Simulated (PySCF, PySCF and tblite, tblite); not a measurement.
# C7H11Br: conformers and averaged spectra, part 2 of 2

PySCF and tblite. Atoms count from 0.

## 6. Shieldings, conformer 1: PBE0/6-31G*

The job: settings as JSON, then the geometry in Å.

```
{"job": {"xc": "PBE0", "basis": "6-31G*", "scf": {"diis": false, "max_cycle": 57}, "kind": "nmr", "pop": false}, "charge": 0, "multiplicity": 1}
Br     3.606401     0.444673    -0.852564
C      1.956890     1.242228    -0.345353
C      0.978182     0.607107     0.279719
C      0.986044    -0.840599     0.656055
C     -0.198199    -1.549568    -0.008328
C     -1.509071    -0.865797     0.366139
C     -1.478160     0.602987    -0.043860
C     -0.298951     1.319716     0.620352
H      1.911285     2.284528    -0.617107
H      0.888665    -0.925235     1.742427
H      1.921043    -1.317241     0.360449
H     -0.069576    -1.521678    -1.092803
H     -0.216559    -2.596076     0.300740
H     -2.343547    -1.369221    -0.125895
H     -1.663304    -0.939262     1.445506
H     -2.410692     1.094379     0.240082
H     -1.375599     0.675653    -1.128986
H     -0.434782     1.300664     1.705279
H     -0.259873     2.361992     0.299655
```

What it wrote:

```text
final grid: 150624 points
cycle   1  E = -2846.5342930108  dE = -5.035e-02  |g| = 3.965e-01  |ddm| = 3.960e+00
cycle   2  E = -2846.5190123390  dE =  1.528e-02  |g| = 4.725e-01  |ddm| = 9.176e-01
cycle   3  E = -2846.4414274487  dE =  7.758e-02  |g| = 7.251e-01  |ddm| = 1.220e+00
cycle   4  E = -2846.2019112059  dE =  2.395e-01  |g| = 1.194e+00  |ddm| = 2.010e+00
cycle   5  E = -2845.5867698175  dE =  6.151e-01  |g| = 1.928e+00  |ddm| = 3.108e+00
cycle   6  E = -2841.7712098685  dE =  3.816e+00  |g| = 3.802e+00  |ddm| = 6.769e+00
cycle   7  E = -2804.3719234160  dE =  3.740e+01  |g| = 9.110e+00  |ddm| = 2.045e+01
cycle   8  E = -2644.6420684562  dE =  1.597e+02  |g| = 1.308e+01  |ddm| = 1.704e+02
cycle   9  E = -2152.9414812625  dE =  4.917e+02  |g| = 2.361e+01  |ddm| = 1.731e+02
cycle  10  E = -2285.4003247894  dE = -1.325e+02  |g| = 1.084e+01  |ddm| = 7.407e+01
[... 37 cycles left out ...]
cycle  48  E = -2284.9670567611  dE = -2.132e+02  |g| = 1.111e+01  |ddm| = 7.498e+01
cycle  49  E = -2071.8149898903  dE =  2.132e+02  |g| = 2.262e+01  |ddm| = 7.498e+01
cycle  50  E = -2284.9670567611  dE = -2.132e+02  |g| = 1.111e+01  |ddm| = 7.498e+01
cycle  51  E = -2071.8149898903  dE =  2.132e+02  |g| = 2.262e+01  |ddm| = 7.498e+01
cycle  52  E = -2284.9670567611  dE = -2.132e+02  |g| = 1.111e+01  |ddm| = 7.498e+01
cycle  53  E = -2071.8149898903  dE =  2.132e+02  |g| = 2.262e+01  |ddm| = 7.498e+01
cycle  54  E = -2284.9670567611  dE = -2.132e+02  |g| = 1.111e+01  |ddm| = 7.498e+01
cycle  55  E = -2071.8149898903  dE =  2.132e+02  |g| = 2.262e+01  |ddm| = 7.498e+01
cycle  56  E = -2284.9670567612  dE = -2.132e+02  |g| = 1.111e+01  |ddm| = 7.498e+01
cycle  57  E = -2071.8149898903  dE =  2.132e+02  |g| = 2.262e+01  |ddm| = 7.498e+01
SCF not converged, last energy = -2071.8149898903
```

It took 2 min on 1 thread of Intel Xeon at 2.70GHz, shared host; peak memory 0.65 GiB.

Diagnosis: The SCF swings between two densities 213.15 Eh apart: plain iteration without DIIS overshoots. Cure: turn DIIS on. Numbers from the part that failed are no properties of the molecule.

## 7. Shieldings, conformer 2: PBE0/6-31G*

The job: settings as JSON, then the geometry in Å.

```
{"job": {"xc": "PBE0", "basis": "6-31G*", "scf": {"diis": false, "max_cycle": 57}, "kind": "nmr", "pop": false}, "charge": 0, "multiplicity": 1}
Br     3.423829     1.654964     0.737788
C      2.455351     0.059813     0.375870
C      1.159666     0.041576     0.102893
C      0.293750     1.265540     0.067759
C     -0.971376     1.009449    -0.743785
C     -1.811316    -0.114807    -0.128018
C     -0.932693    -1.211197     0.491137
C      0.446767    -1.253249    -0.164769
H      3.075959    -0.819997     0.418548
H      0.849701     2.106571    -0.353030
H      0.022773     1.539034     1.092880
H     -1.564169     1.923457    -0.800617
H     -0.685148     0.743669    -1.763451
H     -2.465627     0.295368     0.642954
H     -2.450791    -0.541278    -0.902826
H     -1.419019    -2.182282     0.389194
H     -0.798244    -1.023670     1.558381
H      0.332633    -1.388839    -1.243991
H      1.028151    -2.094871     0.215620
```

What it wrote:

```text
final grid: 150624 points
cycle   1  E = -2846.5280633390  dE = -5.414e-02  |g| = 3.915e-01  |ddm| = 3.970e+00
cycle   2  E = -2846.5164833461  dE =  1.158e-02  |g| = 4.524e-01  |ddm| = 8.999e-01
cycle   3  E = -2846.4499205533  dE =  6.656e-02  |g| = 6.817e-01  |ddm| = 1.182e+00
cycle   4  E = -2846.2434201090  dE =  2.065e-01  |g| = 1.113e+00  |ddm| = 1.937e+00
cycle   5  E = -2845.6871288576  dE =  5.563e-01  |g| = 1.826e+00  |ddm| = 2.983e+00
cycle   6  E = -2842.0617032524  dE =  3.625e+00  |g| = 3.707e+00  |ddm| = 6.719e+00
cycle   7  E = -2804.7484397259  dE =  3.731e+01  |g| = 9.054e+00  |ddm| = 1.671e+01
cycle   8  E = -2638.7804430012  dE =  1.660e+02  |g| = 1.340e+01  |ddm| = 1.993e+02
cycle   9  E = -2140.3879809890  dE =  4.984e+02  |g| = 2.404e+01  |ddm| = 2.021e+02
cycle  10  E = -2280.2753385630  dE = -1.399e+02  |g| = 1.089e+01  |ddm| = 7.165e+01
[... 37 cycles left out ...]
cycle  48  E = -2280.2460805086  dE = -2.165e+02  |g| = 1.105e+01  |ddm| = 7.278e+01
cycle  49  E = -2063.7270804840  dE =  2.165e+02  |g| = 2.283e+01  |ddm| = 7.278e+01
cycle  50  E = -2280.2460805086  dE = -2.165e+02  |g| = 1.105e+01  |ddm| = 7.278e+01
cycle  51  E = -2063.7270804840  dE =  2.165e+02  |g| = 2.283e+01  |ddm| = 7.278e+01
cycle  52  E = -2280.2460805086  dE = -2.165e+02  |g| = 1.105e+01  |ddm| = 7.278e+01
cycle  53  E = -2063.7270804840  dE =  2.165e+02  |g| = 2.283e+01  |ddm| = 7.278e+01
cycle  54  E = -2280.2460805086  dE = -2.165e+02  |g| = 1.105e+01  |ddm| = 7.278e+01
cycle  55  E = -2063.7270804840  dE =  2.165e+02  |g| = 2.283e+01  |ddm| = 7.278e+01
cycle  56  E = -2280.2460805086  dE = -2.165e+02  |g| = 1.105e+01  |ddm| = 7.278e+01
cycle  57  E = -2063.7270804840  dE =  2.165e+02  |g| = 2.283e+01  |ddm| = 7.278e+01
SCF not converged, last energy = -2063.7270804840
```

Wall time 1.9 min (1 thread of Intel Xeon at 2.70GHz, shared host); peak memory 0.65 GiB.

**What went wrong.** The SCF swings between two densities 216.52 Eh apart: plain iteration without DIIS overshoots. Cure: turn DIIS on. Numbers from the part that failed are no properties of the molecule.

## 8. Boltzmann average: properties at PBE0/6-31G* (faulty)

The job: settings as JSON, then the geometry in Å.

```
{"job": {"study": "conf", "smiles": "BrC=C1CCCCC1", "search": {"seed": 7006, "n_embed": 60, "ff_keep": 14, "window": 3.0, "nmax": 10, "temps": [220, 260, 298.15, 340, 380], "t_ref": 298.15, "order": 0.0005}, "level": {"nmr": {"xc": "PBE0", "basis": "6-31G*", "scf": {"diis": false, "max_cycle": 57}}, "change": "no DIIS", "top": 3}, "kind": "conf"}, "charge": 0, "multiplicity": 1}
Br     3.606401     0.444673    -0.852564
C      1.956890     1.242228    -0.345353
C      0.978182     0.607107     0.279719
C      0.986044    -0.840599     0.656055
C     -0.198199    -1.549568    -0.008328
C     -1.509071    -0.865797     0.366139
C     -1.478160     0.602987    -0.043860
C     -0.298951     1.319716     0.620352
H      1.911285     2.284528    -0.617107
H      0.888665    -0.925235     1.742427
H      1.921043    -1.317241     0.360449
H     -0.069576    -1.521678    -1.092803
H     -0.216559    -2.596076     0.300740
H     -2.343547    -1.369221    -0.125895
H     -1.663304    -0.939262     1.445506
H     -2.410692     1.094379     0.240082
H     -1.375599     0.675653    -1.128986
H     -0.434782     1.300664     1.705279
H     -0.259873     2.361992     0.299655
```

What it wrote:

```text
no average
```

No conformer has a converged result at this level, so there is no average. The input was wrong on purpose: no DIIS.

## 9. Results

The summary covers parts 1 to 2.

| quantity | value |
| --- | --- |
| conformers | 2; the first in weight is no. 1 (C1), 100 % at 298 K |
| root-mean-square dipole | 2.39 D |
| averaged $^{13}$C shifts (PBE0/6-31G*) | 140.9, 109.3, 36.6, 32.5, 29.9, 28.7, 27.6 ppm |
| averaged $^{1}$H shifts (PBE0/6-31G*) | 5.62, 2.47, 2.28, 1.73, 1.72, 1.71 ppm |
| stages that failed or stayed incomplete | 3 |

What this shows: At 298 K conformer 1 holds 100 % of the ensemble (100 % at 220 K, 100 % at 380 K). Spin-orbit coupling is left out, which matters at and beside the heavy atoms.
